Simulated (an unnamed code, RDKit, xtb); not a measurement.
# Isomers of C4H7O2P, a sample narrowed down, part 2 of 2

Which of a sample of isomers of C4H7O2P is the most stable in the gas at 298.15 K, and what are its properties? The sample is small against all isomers, and the most stable one of this formula need not be in it.

xtb, the unnamed code and PySCF; isolated molecules. Earlier steps stand in the parts before.

**10. c019a at MP2/def2-TZVPP**

File input.yaml:

```yaml
crystal:
  periodic: [false, false, false]
  atoms:
    - {symbol: C, position_ang: [0.570799, 1.386776, -1.226373]}
    - {symbol: C, position_ang: [0.118840, 0.602599, -0.242836]}
    - {symbol: C, position_ang: [0.175788, -2.250820, 0.316601]}
    - {symbol: C, position_ang: [0.752025, -3.271647, -0.324213]}
    - {symbol: O, position_ang: [-0.763963, -1.232899, -2.105222]}
    - {symbol: O, position_ang: [-2.090173, -0.910570, 0.182723]}
    - {symbol: P, position_ang: [-0.669165, -0.977360, -0.635846]}
    - {symbol: H, position_ang: [1.036484, 2.356758, -1.026229]}
    - {symbol: H, position_ang: [0.479179, 1.065541, -2.269031]}
    - {symbol: H, position_ang: [0.193090, 0.895138, 0.810957]}
    - {symbol: H, position_ang: [-2.742594, -0.393754, -0.314345]}
    - {symbol: H, position_ang: [0.199130, -2.160325, 1.408090]}
    - {symbol: H, position_ang: [0.702881, -3.334460, -1.416156]}
    - {symbol: H, position_ang: [1.277845, -4.067249, 0.212179]}
basis:
  gaussian: {orbitals: def2-TZVPP}
correlation: {method: mp2, frozen_orbitals: {H: 0, O: 1, P: 5, C: 1}}
```

Launch:

```bash
$ dft run input.yaml --threads 4 --pin off --max-ram 7830MiB --events-out events.jsonl --progress --plain --runs-dir runs
```

Log:

```text
Warning: RAYON_NUM_THREADS=4 ignored (pool sized by the plan → 4); use --threads N
Functional definition: HF
  name "HF"
  exchange = exact_x
  correlation = 0
1968 factors; integrals over basis functions are off by at most 1.3e-3 eV
mean field evaluation 1: about -17576.3540 eV, gradient 5.6e1 eV
mean field evaluation 2: about -17576.8780 eV, gradient 5.6e1 eV
mean field evaluation 4: about -17583.2818 eV, gradient 6.8e0 eV
mean field evaluation 8: about -17583.4283 eV, gradient 6.8e-1 eV
mean field -17583.42937105 eV, -646.1791109095 hartree, gradient 3.2e-6 eV, S^2 0.000000; 0 other end points of the search recorded, 0 dependent functions left out
11 core orbitals not correlated: weight in the atoms' cores, before any rotation towards them, 1.000 or more for the frozen orbitals, at most 0.000 for the correlated occupied ones
reference -17583.42937105 eV, -646.1791109095 hartree; 20, 20 occupied and 295, 295 virtual orbitals, 1968 factors
second order -34.56840718 eV of doubles, -0.00000000 eV of singles
Total energy: -17617.99777823 eV, -647.4494764422 hartree
```

Run time: 6.9 s. Hardware: 4 threads of Arm Neoverse V2, shared host; peak memory 1.1 GiB.

**11. c606a at CCSD(T)/def2-SVP**

File input.yaml:

```yaml
crystal:
  periodic: [false, false, false]
  atoms:
    - {symbol: C, position_ang: [-1.994985, 1.769702, -1.395086]}
    - {symbol: C, position_ang: [-0.778989, 1.094622, -0.969381]}
    - {symbol: C, position_ang: [0.239124, 0.531741, -0.614023]}
    - {symbol: C, position_ang: [1.225345, -1.802418, 0.677419]}
    - {symbol: O, position_ang: [2.556478, 0.675133, 0.824033]}
    - {symbol: O, position_ang: [2.476353, -0.731595, -1.398654]}
    - {symbol: P, position_ang: [1.731385, -0.221567, -0.032820]}
    - {symbol: H, position_ang: [-2.076230, 1.780986, -2.494187]}
    - {symbol: H, position_ang: [-2.887370, 1.261692, -0.994679]}
    - {symbol: H, position_ang: [-2.010510, 2.813151, -1.040633]}
    - {symbol: H, position_ang: [0.688360, -2.407389, -0.066808]}
    - {symbol: H, position_ang: [0.576314, -1.611140, 1.543682]}
    - {symbol: H, position_ang: [2.129114, -2.334162, 1.009694]}
    - {symbol: H, position_ang: [3.070628, -0.039057, -1.725647]}
basis:
  gaussian:
    orbitals: def2-SVP
correlation:
  method: ccsd_t
  frozen_orbitals: {H: 0, O: 1, P: 5, C: 1}
```

Launch:

```bash
$ dft run input.yaml --threads 4 --pin off --max-ram 7830MiB --events-out events.jsonl --progress --plain --runs-dir runs
```

Log (excerpt; [...] marks lines left out):

```text
Warning: RAYON_NUM_THREADS=4 ignored (pool sized by the plan → 4); use --threads N
[... 2 set-up lines as earlier in the session ...]
[...]
1364 factors; integrals over basis functions are off by at most 1.2e-3 eV
[...]
mean field -17569.41547973 eV, -645.6641099027 hartree, gradient 1.3e-6 eV, S^2 0.000000; 0 other end points of the search recorded, 0 dependent functions left out
11 core orbitals not correlated: weight in the atoms' cores, before any rotation towards them, 1.000 or more for the frozen orbitals, at most 0.000 for the correlated occupied ones
reference -17569.41547973 eV, -645.6641099027 hartree; 20, 20 occupied and 106, 106 virtual orbitals, 1364 factors
second order -27.84625500 eV of doubles, -0.00000000 eV of singles
cycle   1  -28.12180003 eV  change   -2.8e-1 eV  update   1.4e-1
[...]
cycle   9  -29.11153435 eV  change   -1.7e-5 eV  update   4.9e-5
perturbative correction -0.97917967 eV, -0.0359841893 hartree
Total energy: -17599.50619376 eV, -646.7699232469 hartree
```

Wall time 17 s (4 threads of Arm Neoverse V2, shared host); peak memory 1 GiB.

For c019a the log finds that unrestricted Hartree-Fock orbitals lie lower, a sign to watch the closed-shell reference there.

**12. The ranking**

Energies in kcal/mol from c019a; G adds the thermal terms to the CCSD(T)/def2-SVP + MP2/def2-TZVPP - MP2/def2-SVP energy. The columns left of the relaxed level are at the tight-binding geometries.

```tsv
label	SMILES	spin	GFN2-xTB	HF/STO-3G	r2SCAN-D4/def2-SVP	B3LYP-D3(BJ)/def2-SVP	HF/def2-SVP	MP2/def2-SVP	CCSD(T)/def2-SVP + MP2/def2-TZVPP - MP2/def2-SVP	G	share at equilibrium	T1
c019a	C=CP(=O)(O)C=C	singlet	0.0	0.0	0.0	0.0	0.0	0.0	0.0	0.0	89.3 %	0.014
c606a	CC#C[P@](C)(=O)O	singlet	-7.5	-16.8	1.0	3.9	2.9	-1.9	1.8	1.3	10.7 %	0.014
c884c	C#CC[P@](C)(=O)O	singlet	-4.0	-9.0	7.2	8.6	9.0	3.5	6.6	6.2	< 0.1 %	0.013
```

Lowest found: c019a, `C=CP(=O)(O)C=C`, a singlet. Bond lengths: C1–C2 1.337 Å, C3–C4 1.336 Å, C2–P7 1.809 Å, C3–P7 1.801 Å, O5–P7 1.494 Å, O6–P7 1.641 Å, C1–H8 1.094 Å, C1–H9 1.095 Å, C2–H10 1.096 Å, O6–H11 0.969 Å, C3–H12 1.095 Å, C4–H13 1.095 Å, C4–H14 1.094 Å. Some angles: C1–C2–P7 120.0°, C4–C3–P7 119.3°, C2–P7–C3 107.4°, C2–P7–O5 113.0°, C2–P7–O6 103.5°, C3–P7–O5 115.4°, C3–P7–O6 99.9°, O5–P7–O6 116.3°, C1–C2–H10 121.9°, P7–C2–H10 118.1°.

```xyz
14

C     0.5708    1.3868   -1.2264
C     0.1188    0.6026   -0.2428
C     0.1758   -2.2508    0.3166
C     0.7520   -3.2716   -0.3242
O    -0.7640   -1.2329   -2.1052
O    -2.0902   -0.9106    0.1827
P    -0.6692   -0.9774   -0.6358
H     1.0365    2.3568   -1.0262
H     0.4792    1.0655   -2.2690
H     0.1931    0.8951    0.8110
H    -2.7426   -0.3938   -0.3143
H     0.1991   -2.1603    1.4081
H     0.7029   -3.3345   -1.4162
H     1.2778   -4.0672    0.2122
```

**13. Results**

The summary covers parts 1 to 2.

| quantity | value |
| --- | --- |
| lowest structure found | C=CP(=O)(O)C=C, singlet |
| next finalist | CC#C[P@](C)(=O)O, singlet, 1.3 kcal/mol higher in G |
| share at equilibrium, among the finalists | 89.3 % |
| funnel | 28 starts, 25 minima at GFN2-xTB, 9 screening runs, 4 relaxed, 3 ranked |

The search ends on `C=CP(=O)(O)C=C`. Its margin of 1.3 kcal/mol is inside the likely error of CCSD(T)/def2-SVP + MP2/def2-TZVPP - MP2/def2-SVP with harmonic terms (about 1.5 kcal/mol), so the order of the first two is not settled. r2SCAN-D4/def2-SVP, B3LYP-D3(BJ)/def2-SVP and HF/def2-SVP already put its bonding pattern lowest among the structures in one piece; GFN2-xTB, HF/STO-3G and MP2/def2-SVP favour the singlet CC#C[P@](C)(=O)O. 2 minima inside the window were never screened. The search is not exhaustive (a finite list of starts, one conformer a finalist), so a lower isomer can't be ruled out. Only 9 drawn patterns were tried, so whole families of isomers are missing, and the result ranks this sample alone.
